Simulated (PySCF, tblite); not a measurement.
**C₃H₇BrSi₂: geometry, infrared bands and NMR shifts**

What infrared bands and NMR shifts should C₃H₇BrSi₂ (`C#CC[SiH2][SiH2]Br`) show?

Computed with tblite 0.8.0 and PySCF 2.14.0, with density-fitted response routines of our own, on a single molecule in the gas phase. Atoms are numbered from 0 throughout.

## Step 1: The molecule as given

13 atoms, charge 0, multiplicity 1; geometry from: force field or distance geometry start.

Bonds of the start (Å): C0–C1 1.19, C1–C2 1.48, C2–Si3 1.89, Si3–Si4 2.22, Si4–Br5 2.25, C0–H6 1.08, C2–H7 1.11, C2–H8 1.11, Si3–H9 1.48, Si3–H10 1.46, Si4–H11 1.49, Si4–H12 1.48.

## Step 2: Optimising the geometry with GFN2-xTB

The job: settings as JSON, then the geometry in Å.

```
{"job": {"kind": "relax", "xc": "GFN2-xTB", "basis": "xTB"}, "charge": 0, "multiplicity": 1}
C     -2.728300     0.967800     0.120800
C     -1.914300     0.127200     0.335700
C     -0.887400    -0.896600     0.637000
Si     0.498700    -0.823100    -0.638800
Si     1.953300     0.782300    -0.160100
Br     3.500100     0.160700     1.357800
H     -3.459400     1.738700    -0.077800
H     -1.372000    -1.890200     0.574500
H     -0.497200    -0.699100     1.658000
H     -0.153600    -0.431400    -1.906000
H      1.091300    -2.149700    -0.762100
H      2.673700     1.084700    -1.425100
H      1.290700     2.029200     0.268300
```

Run with:

```console
OMP_NUM_THREADS=1 python probes_run.py task.json out
```

This one command runs all jobs of the session in turn.

The log of the run:

```text
step      E/eV     max force
  0    -475.81629    1.935
  1    -475.81303    4.879
  2    -475.94039    0.391
  3    -475.95688    0.396
  4    -475.98708    0.651
  5    -476.00840    0.498
  6    -476.03235    0.379
  7    -476.04746    0.336
  8    -476.05727    0.252
  9    -476.06223    0.211
 10    -476.06577    0.201
 11    -476.06831    0.116
 12    -476.06999    0.106
 13    -476.07151    0.110
 14    -476.07324    0.171
 15    -476.07490    0.161
 16    -476.07604    0.088
 17    -476.07675    0.105
 18    -476.07741    0.097
 19    -476.07813    0.086
 20    -476.07882    0.088
 21    -476.07944    0.065
 22    -476.08004    0.082
 23    -476.08069    0.085
 24    -476.08146    0.090
 25    -476.08229    0.103
 26    -476.08302    0.085
 27    -476.08356    0.054
 28    -476.08393    0.046
 29    -476.08423    0.050
 30    -476.08458    0.065
 31    -476.08500    0.073
 32    -476.08542    0.060
 33    -476.08573    0.045
 34    -476.08590    0.044
 35    -476.08606    0.039
 36    -476.08631    0.057
 37    -476.08665    0.074
 38    -476.08702    0.065
 39    -476.08728    0.031
 40    -476.08744    0.031
 41    -476.08758    0.041
 42    -476.08781    0.068
 43    -476.08816    0.078
 44    -476.08862    0.060
 45    -476.08912    0.066
 46    -476.08962    0.066
 47    -476.09018    0.078
 48    -476.09080    0.090
 49    -476.09133    0.063
 50    -476.09167    0.049
 51    -476.09194    0.054
 52    -476.09234    0.072
 53    -476.09305    0.099
 54    -476.09416    0.121
 55    -476.09540    0.116
 56    -476.09634    0.067
 57    -476.09686    0.058
 58    -476.09726    0.056
 59    -476.09783    0.078
 60    -476.09852    0.081
 61    -476.09932    0.083
 62    -476.10009    0.067
 63    -476.10064    0.061
 64    -476.10104    0.054
 65    -476.10138    0.041
 66    -476.10175    0.062
 67    -476.10214    0.055
 68    -476.10260    0.096
 69    -476.10313    0.064
 70    -476.10381    0.051
 71    -476.10436    0.083
 72    -476.10482    0.097
 73    -476.10531    0.078
 74    -476.10596    0.064
 75    -476.10666    0.062
 76    -476.10715    0.041
 77    -476.10736    0.028
 78    -476.10746    0.036
 79    -476.10756    0.025
 80    -476.10771    0.030
 81    -476.10786    0.021
 82    -476.10790    0.009
```

Step by step: (not every step is listed) (the energy doesn't fall at every step)

```csv
step,energy from step 0 (eV),largest force (eV/Å)
0,0.0000,1.9354
1,0.0033,4.8794
2,-0.1241,0.3913
3,-0.1406,0.3962
4,-0.1708,0.6508
5,-0.1921,0.4977
6,-0.2161,0.3789
7,-0.2312,0.3365
8,-0.2410,0.2517
14,-0.2570,0.1712
20,-0.2625,0.0881
26,-0.2667,0.0852
32,-0.2691,0.0602
38,-0.2707,0.0645
44,-0.2723,0.0605
50,-0.2754,0.0487
56,-0.2801,0.0671
62,-0.2838,0.0666
68,-0.2863,0.0955
74,-0.2897,0.0638
77,-0.2911,0.0281
78,-0.2912,0.0359
79,-0.2913,0.0254
80,-0.2914,0.0295
81,-0.2916,0.0214
82,-0.2916,0.0095
```

Distances of close pairs at the start and the end, largest changes first:

```csv
bond,before (Å),after (Å),change (Å)
Si3–Si4,2.219,2.314,+0.095
C1–C2,1.481,1.441,-0.040
C0–H6,1.081,1.049,-0.032
C2–Si3,1.885,1.915,+0.030
Si4–H11,1.487,1.461,-0.026
C2–H8,1.111,1.093,-0.018
Si4–Br5,2.255,2.237,-0.017
Si4–H12,1.476,1.460,-0.016
```

The end geometry stands in the next job.

## Step 3: Infrared spectrum with GFN2-xTB

The job: settings as JSON, then the geometry in Å.

```
{"job": {"kind": "ir", "xc": "GFN2-xTB", "basis": "xTB"}, "charge": 0, "multiplicity": 1}
C     -2.372573     1.201618     0.262390
C     -1.766781     0.178252     0.402964
C     -0.995102    -1.032245     0.529873
Si     0.499489    -1.006660    -0.667153
Si     1.731922     0.911909    -0.276071
Br     3.302223     0.486520     1.259845
H     -2.934104     2.082218     0.168390
H     -1.636715    -1.888357     0.311381
H     -0.657247    -1.133840     1.564558
H      0.000522    -1.007266    -2.047557
H      1.260305    -2.242567    -0.442362
H      2.532915     1.401219    -1.395730
H      1.030759     2.049685     0.311745
```

The log of the run:

```text
mode    cm-1     km/mol
  1     -12.0      5.02
  2      44.7      2.44
  3      80.8      2.45
  4     117.4      4.66
  5     156.4      2.75
  6     290.1      0.12
  7     343.0     20.08
  8     369.8     17.41
  9     382.0     24.61
 10     429.7     22.63
 11     480.8      4.37
 12     561.2      5.41
 13     608.3      5.83
 14     619.7     60.43
 15     629.8    102.29
 16     648.7    458.74
 17     701.9    482.58
 18     740.1     34.00
 19     771.4    109.70
 20     781.8    272.62
 21     810.0    101.60
 22    1011.9     19.97
 23    1108.5      7.54
 24    1197.4     21.54
 25    1433.0      5.42
 26    2218.4    268.08
 27    2222.7    247.52
 28    2264.2    351.13
 29    2285.6     66.47
 30    2288.2    136.56
 31    2947.0     34.12
 32    2965.6     18.09
 33    3400.1      4.62
```

Which atoms move in the most intense modes:

```csv
cm⁻¹,km/mol,atoms
649,458.7,"H6 48 %, H9 19 %, H10 12 %"
702,482.6,"H12 35 %, H11 33 %"
771,109.7,"H9 24 %, H10 18 %, H7 17 %, C2 15 %"
782,272.6,"H10 25 %, H9 20 %, H11 18 %, H12 18 %"
2218,268.1,H10 90 %
2223,247.5,H9 91 %
2264,351.1,"H11 73 %, H12 22 %"
2288,136.6,"C1 40 %, H12 25 %, C0 21 %"
```

## Step 4: Shielding tensors: PBE0/pcSseg-1

Same as in step 3 but for these lines:

```diff
@@ -1,2 +1,2 @@
-{"job": {"kind": "ir", "xc": "GFN2-xTB", "basis": "xTB"}, "charge": 0, "multiplicity": 1}
+{"job": {"kind": "nmr", "xc": "PBE0", "basis": "pcSseg-1"}, "charge": 0, "multiplicity": 1}
 C     -2.372573     1.201618     0.262390
```

With the program's defaults for keys left out, this is: GIAO PBE0/pcSseg-1 NMR shielding, non-relativistic, gas phase.

The log of the run:

```text
coarse grid: 53000 points
cycle   1  E = -3270.5969174361  dE = -7.423e-01  |g| = 7.589e-01  |ddm| = 3.505e+00
cycle   2  E = -3270.6061894302  dE = -9.272e-03  |g| = 4.389e-01  |ddm| = 9.295e-01
cycle   3  E = -3270.6385825539  dE = -3.239e-02  |g| = 1.338e-01  |ddm| = 5.428e-01
cycle   4  E = -3270.6424824058  dE = -3.900e-03  |g| = 6.989e-02  |ddm| = 1.610e-01
cycle   5  E = -3270.6435604237  dE = -1.078e-03  |g| = 1.735e-02  |ddm| = 5.564e-02
cycle   6  E = -3270.6436316394  dE = -7.122e-05  |g| = 2.346e-03  |ddm| = 1.550e-02
cycle   7  E = -3270.6436326405  dE = -1.001e-06  |g| = 6.715e-04  |ddm| = 3.533e-03
final grid: 108160 points
cycle   8  E = -3270.6436216498  dE = -1.744e-08  |g| = 8.435e-04  |ddm| = 3.601e-03
cycle   9  E = -3270.6436215876  dE =  6.225e-08  |g| = 1.025e-03  |ddm| = 2.357e-03
cycle  10  E = -3270.6436218259  dE = -2.383e-07  |g| = 7.647e-05  |ddm| = 1.221e-03
cycle  11  E = -3270.6436218272  dE = -1.262e-09  |g| = 3.197e-05  |ddm| = 8.336e-05
cycle  12  E = -3270.6436218274  dE = -2.474e-10  |g| = 4.650e-06  |ddm| = 2.622e-05
converged SCF energy = -3270.6436218274

GIAO shielding tensors (ppm)
atom      isotropic    diamagn.    paramagn.     s11        s22        s33       span
  0 C      111.692     257.623    -145.931     36.120     43.714    255.243    219.123
  1 C      100.562     264.240    -163.678     -0.510      9.152    293.043    293.553
  2 C      188.231     252.921     -64.690    176.359    181.359    206.977     30.618
  3 Si     411.907     879.682    -467.775    381.570    404.569    449.580     68.010
  4 Si     386.862     877.317    -490.456    334.946    381.241    444.398    109.452
  5 Br    2886.541    3124.149    -237.608   2779.724   2903.077   2976.821    197.097
  6 H       30.343      34.162      -3.819     24.748     25.309     40.972     16.224
  7 H       29.652      26.991       2.661     23.879     27.776     37.301     13.422
  8 H       29.714      29.234       0.480     25.621     27.630     35.892     10.271
  9 H       27.561      28.915      -1.355     23.895     25.717     33.070      9.175
 10 H       27.549      28.626      -1.076     23.839     26.015     32.794      8.955
 11 H       26.333      27.622      -1.290     20.976     25.332     32.690     11.714
 12 H       26.013      28.807      -2.794     21.365     25.023     31.651     10.286
```

It took 40 s on 1 thread of Arm Neoverse N1, shared host; peak memory 0.84 GiB.

The references, computed at this level on geometries of the same kind, shield at (ppm): ¹H TMS 31.72, ¹³C TMS 186.9, ²⁹Si TMS 349.2, ⁷⁹Br HBr 2622. Their shielding less the atom's gives the shift. The references are single molecules in the gas phase. Atoms listed in one row are averaged.

```csv
atoms,environment,σ (ppm),δ (ppm),δ scaled to CDCl3
C1,alkyne carbon,100.6,86.4,82.4
C0,terminal alkyne carbon,111.7,75.2,71.5
C2,propargylic sp3 CH2 bonded to Si,188.2,-1.3,-3.2
"H11, H12","hydrogen on a silicon bonded to Br, Si",26.17,5.54,–
"H9, H10","hydrogen on a silicon bonded to C, Si",27.55,4.16,–
"H7, H8",hydrogen on a propargylic sp3 CH2 bonded to Si,29.68,2.03,2.02
H6,hydrogen on a terminal alkyne carbon,30.34,1.37,1.40
Si4,"silicon bonded to Br, Si, 2 H",386.9,-37.7,–
Si3,"silicon bonded to C, Si, 2 H",411.9,-62.7,–
Br5,bromine bonded to Si,2887,-264,–
```

The scaled column applies a straight-line fit of computed shieldings to shifts measured in CDCl3, with any fitted terms for Cl, Br or S neighbours (root-mean-square error 0.16 ppm for H, 1.9 ppm for C).

The run also stored atomic charges by several schemes (e):

```csv
atoms,Mulliken,IAO,Hirshfeld,ESP fit
C0,-0.35,-0.26,-0.12,-0.51
C1,0.11,-0.03,-0.04,0.12
C2,-0.44,-0.54,-0.14,-0.42
Si3,0.34,0.49,0.27,0.45
Si4,0.44,0.43,0.24,0.08
Br5,-0.38,-0.28,-0.14,-0.18
```

Mayer bond orders: C0–C1 2.56, C1–C2 1.09, C2–Si3 0.87, Si3–Si4 0.88, Si4–Br5 0.89.

## Step 5: Outcome

| quantity | value |
| --- | --- |
| strongest single infrared mode (GFN2-xTB) | 702 cm⁻¹, 483 km/mol |
| zero-point energy (GFN2-xTB) | 49.9 kcal/mol |
| ¹³C shifts against TMS (PBE0/pcSseg-1) | 86.4, 75.2, -1.3 ppm |
| ¹H shifts against TMS (PBE0/pcSseg-1, means over atoms taken as alike) | 5.54, 4.16, 2.03, 1.37 ppm |
| ²⁹Si shifts against TMS (PBE0/pcSseg-1) | -37.7, -62.7 ppm |
| ⁷⁹Br shifts against HBr (PBE0/pcSseg-1) | -264 ppm |

In words: Over 82 steps the energy fell by 0.292 eV; of the close pairs, Si3–Si4 changed most, 2.219 to 2.314 Å. The lowest mode is slightly imaginary (12i cm⁻¹), a soft motion within the noise of the Hessian, so the minimum is not strictly shown. Unscaled tight-binding wavenumbers are off by several per cent, some by more. Its intensities can rank the bands wrongly. At PBE0/pcSseg-1: The widest tensor belongs to C1: span 294 ppm, with a paramagnetic part of -164 ppm. Spin-orbit coupling is left out, which matters for shieldings and couplings at and beside the heavy atoms.
